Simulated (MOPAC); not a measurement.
**C2H6BClO (SMILES COB(C)Cl): PM7**

Wanted: a geometry optimisation of C2H6BClO. 

Program for the calculation: MOPAC 23.2.5.

8 further runs of the same task are left out: 8 set aside as unsound or not needed.

## 1. The molecule

C2H6BClO: 11 atoms, total charge 0, spin state singlet. SMILES: `COB(C)Cl`. All atoms were displaced at random from a relaxed shape. The run starts from this shape.

Bond lengths: C1–O2 1.413 Å, O2–B3 1.346 Å, B3–C4 1.594 Å, B3–Cl5 1.761 Å, C1–H6 1.088 Å, C1–H7 1.091 Å, C1–H8 1.064 Å, C4–H9 1.077 Å, C4–H10 1.072 Å, C4–H11 1.110 Å. Some angles: C1–O2–B3 124.9°, O2–B3–C4 126.9°, O2–B3–Cl5 115.0°, C4–B3–Cl5 118.1°, O2–C1–H6 108.0°, O2–C1–H7 108.5°, O2–C1–H8 113.2°, B3–C4–H9 115.4°, B3–C4–H10 110.6°, B3–C4–H11 105.7°.

## 2. A structure relaxation at PM7

Input file job.mop:

```
MULLIK CYCLES=300 EF DISP GNORM=0.05 GRADIENTS PM7 AUX(PRECISION=6) THREADS=1
optimise of C2H6BClO
COB(C)Cl
C     -1.354836 +1     0.595707 +1     0.820375 +1
O     -0.497762 +1     1.118735 +1    -0.174318 +1
B      0.549181 +1     0.464926 +1    -0.711673 +1
C      1.083889 +1    -0.981395 +1    -0.308544 +1
Cl     1.404075 +1     1.340920 +1    -1.977291 +1
H     -1.458853 +1     1.345364 +1     1.601661 +1
H     -2.347878 +1     0.463503 +1     0.387841 +1
H     -1.013183 +1    -0.326720 +1     1.225737 +1
H      0.640380 +1    -1.408522 +1     0.575016 +1
H      2.153181 +1    -0.980754 +1    -0.232738 +1
H      0.845646 +1    -1.640014 +1    -1.169826 +1
```

Command:

```bash
mopac job.mop
```

job.out:

```text
MOPAC v23.2.5
PM7 CALCULATION RESULTS
[...]
 *  GNORM      - EXIT WHEN GRADIENT NORM DROPS BELOW 0.050
[...]
           Empirical Formula: C2 H6 O B Cl  =    11 atoms
      MOLECULAR POINT GROUP   :   C1
[...]
 CYCLE:     1 TIME:   0.008 TIME LEFT:  2.00D  GRAD.:    64.407 HEAT: -111.3354
[...]
 CYCLE:    82 TIME:   0.008 TIME LEFT:  2.00D  GRAD.:     0.050 HEAT: -114.0286
[...]
     SCF FIELD WAS ACHIEVED
[...]
                              SUM =       -114.02855 KCAL/MOL = FINAL HEAT OF FORMATION
          TOTAL ENERGY            =       -947.82973 EV
          ELECTRONIC ENERGY       =      -3037.26481 EV
          CORE-CORE REPULSION     =       2089.43508 EV
          COSMO AREA              =        126.03 SQUARE ANGSTROMS
          COSMO VOLUME            =        113.43 CUBIC ANGSTROMS
          GRADIENT NORM           =          0.04989          =       0.01504 PER ATOM
          IONIZATION POTENTIAL    =         10.588844 EV
          HOMO LUMO ENERGIES (EV) =        -10.589 -0.489
          NO. OF FILLED LEVELS    =         15
          MOLECULAR WEIGHT        =         92.3318         POINT GROUP:  C1
[...]
                             CARTESIAN COORDINATES
   1    C       -1.302206633     0.598126043     0.834515880
   2    O       -0.471764729     1.175462041    -0.140650307
   3    B        0.568041581     0.459322612    -0.720370684
   4    C        0.978013059    -1.042783034    -0.423428776
   5   Cl        1.433935066     1.383780361    -1.894992573
   6    H       -2.050426894     1.380777714     1.036870826
   7    H       -1.795604883    -0.303656791     0.453375489
   8    H       -0.733295166     0.378050388     1.746049552
   9    H        0.628091525    -1.386317515     0.552711707
  10    H        2.065575080    -1.175090954    -0.457579806
  11    H        0.546322681    -1.699201145    -1.189716328
           Empirical Formula: C2 H6 O B Cl  =    11 atoms
[...]
              NET ATOMIC CHARGES AND DIPOLE CONTRIBUTIONS
  ATOM NO.   TYPE          CHARGE      No. of ELECS.   s-Pop       p-Pop       d-Pop
    1          C          -0.156682        4.1567     1.08173     3.07495
    2          O          -0.387823        6.3878     1.80501     4.58281
    3          B           0.382663        2.6173     0.71214     1.90520
    4          C          -0.565723        4.5657     1.05657     3.50915
    5         Cl          -0.154298        7.1543     1.98608     5.16366     0.00455
    6          H           0.146135        0.8539     0.85387
    7          H           0.128285        0.8717     0.87171
    8          H           0.128797        0.8712     0.87120
    9          H           0.150094        0.8499     0.84991
   10          H           0.163943        0.8361     0.83606
   11          H           0.164609        0.8354     0.83539
 DIPOLE           X         Y         Z       TOTAL
 POINT-CHG.    -1.305    -2.240     2.050     3.305
 HYBRID        -0.115     0.065     0.053     0.142
 SUM           -1.420    -2.175     2.103     3.342
[...]
 * JOB ENDED NORMALLY *
[...]
```

Run time: 0.48 s. Hardware: 1 thread of Arm Neoverse N1, shared host.

Step by step:

```
step  energy from the first frame kept (eV)  largest force (eV/Å)
   0                                 0.0000                1.5911
   4                                -0.0679                0.7756
   8                                -0.0955                0.0889
  12                                -0.0982                0.0438
  16                                -0.0986                0.0206
  20                                -0.0988                0.0121
  24                                -0.0989                0.0079
  28                                -0.0989                0.0057
  32                                -0.0990                0.0144
  36                                -0.0997                0.0208
  40                                -0.1018                0.0586
  44                                -0.1060                0.0641
  48                                -0.1091                0.0663
  52                                -0.1129                0.0260
  56                                -0.1154                0.1263
  60                                -0.1165                0.0202
  64                                -0.1168                0.0064
  68                                -0.1166                0.0331
  72                                -0.1168                0.0050
  76                                -0.1168                0.0052
  80                                -0.1168                0.0013
  81                                -0.1168                0.0012
```

After the run. Bond lengths: C1–O2 1.405 Å, O2–B3 1.389 Å, B3–C4 1.585 Å, B3–Cl5 1.727 Å, C1–H6 1.102 Å, C1–H7 1.096 Å, C1–H8 1.097 Å, C4–H9 1.092 Å, C4–H10 1.096 Å, C4–H11 1.097 Å. Some angles: C1–O2–B3 121.3°, O2–B3–C4 127.1°, O2–B3–Cl5 112.5°, C4–B3–Cl5 120.3°, O2–C1–H6 103.7°, O2–C1–H7 111.3°, O2–C1–H8 110.7°, B3–C4–H9 112.5°, B3–C4–H10 111.4°, B3–C4–H11 109.5°.

## 3. What came out

At PM7:

| quantity | value |
| --- | --- |
| total energy at the end | -34.83210 Eh |
| dipole moment | 3.34 D |
| HOMO energy | -10.59 eV |
| LUMO energy | -0.49 eV |
| HOMO–LUMO gap | 10.10 eV |
| dispersion energy | -2.82 kJ/mol |
| heat of formation | -114.0 kcal/mol |

**Reading.** At the final geometry: Bond lengths: C1–O2 1.405 Å, O2–B3 1.389 Å, B3–C4 1.585 Å, B3–Cl5 1.727 Å, C1–H6 1.102 Å, C1–H7 1.096 Å, C1–H8 1.097 Å, C4–H9 1.092 Å, C4–H10 1.096 Å, C4–H11 1.097 Å. Some angles: C1–O2–B3 121.3°, O2–B3–C4 127.1°, O2–B3–Cl5 112.5°, C4–B3–Cl5 120.3°, O2–C1–H6 103.7°, O2–C1–H7 111.3°, O2–C1–H8 110.7°, B3–C4–H9 112.5°, B3–C4–H10 111.4°, B3–C4–H11 109.5°. The optimisation took 81 steps and changed the energy by -0.117 eV. Mulliken charges run from -0.76 on C4 to +0.44 on B3.
